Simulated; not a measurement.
# In2PN: the cost of one run

Method: DFT PBEsol, scalar-relativistic, plane waves, PAW.

2 further runs of the same task are left out: 2 set aside as unsound or not needed.

**1. The system as given**

Symmetry: R3m, No. 160, trigonal system. The conventional cell has a = 3.922 Å, b = 3.922 Å, c = 19.226 Å, α = 90.00°, β = 90.00°, γ = 120.00°. Ga (site symmetry 3m) is surrounded by 3 P at 2.39 Å and 1 As at 2.45 Å. Around Ga (site symmetry 3m) lie 1 P at 2.36 Å and 3 As at 2.42 Å. P (site symmetry 3m) is surrounded by 4 Ga at 2.36 to 2.39 Å. Around As (site symmetry 3m) lie 4 Ga at 2.42 to 2.45 Å.

Structure file:

```cif
data_structure
_symmetry_space_group_name_H-M 'R3m:H'
_symmetry_Int_Tables_number 160
_cell_length_a 3.9222
_cell_length_b 3.9222
_cell_length_c 19.2259
_cell_angle_alpha 90.000
_cell_angle_beta 90.000
_cell_angle_gamma 120.000
_cell_volume 256.13
loop_
_atom_site_label
_atom_site_type_symbol
_atom_site_symmetry_multiplicity
_atom_site_Wyckoff_symbol
_atom_site_fract_x
_atom_site_fract_y
_atom_site_fract_z
_atom_site_occupancy
Ga1 Ga 3 a 0.00000 0.00000 0.00250 1
Ga2 Ga 3 a 0.33333 0.66667 0.16409 1
P1 P 3 a 0.33333 0.66667 0.04156 1
As1 As 3 a 0.66667 0.33333 0.20853 1
```

It goes back to an entry of the Materials Project, which need not be the stable form.

It is the result of an earlier relaxation at this level (volume 21.34 Å³/atom; gap on the mesh: 0.96 eV).

**2. Swap As → N, Ga → In**

In2PN starts from the relaxed positions of Ga2AsP, with all lengths scaled by 0.989, a guess from tabulated radii.

**3. Probe: one point at the start (In2PN)**

The input, input.yaml:

```yaml
crystal:
  lattice:
    - [1.9390295874, 1.1194992542, 6.3365696124]
    - [-1.9390295874, 1.1194992542, 6.3365696124]
    - [0.0, -2.2389985085, 6.3365696124]
  atoms:
    - { symbol: In, position: [0.9975033827, 0.9975033827, 0.9975033827] }
    - { symbol: In, position: [0.5025786389, 0.5025786389, 0.5025786389] }
    - { symbol: P, position: [0.6251109483, 0.6251109483, 0.6251109483] }
    - { symbol: "N", position: [0.12480702, 0.12480702, 0.12480702] }
basis:
  ecutwfc: 420
kpoints:
  mp_grid: { grid: [6, 6, 6] }
hamiltonian:
  xc: pbesol
scf:
  occupations: { method: gaussian, width: 0.1 }
output:
  forces: true
  stress: true
  eigenvalues: true
```

Command:

```bash
$ dft run input.yaml --threads 1 --pin off --max-ram 2560MiB --backend cpu --events-out ev --progress --plain --runs-dir out
```

**Question.** How long does this run take on 1 thread of Arm Neoverse V2, shared host, and how much memory does it need?

About 5.2 s, with a peak of 0.31 GiB.
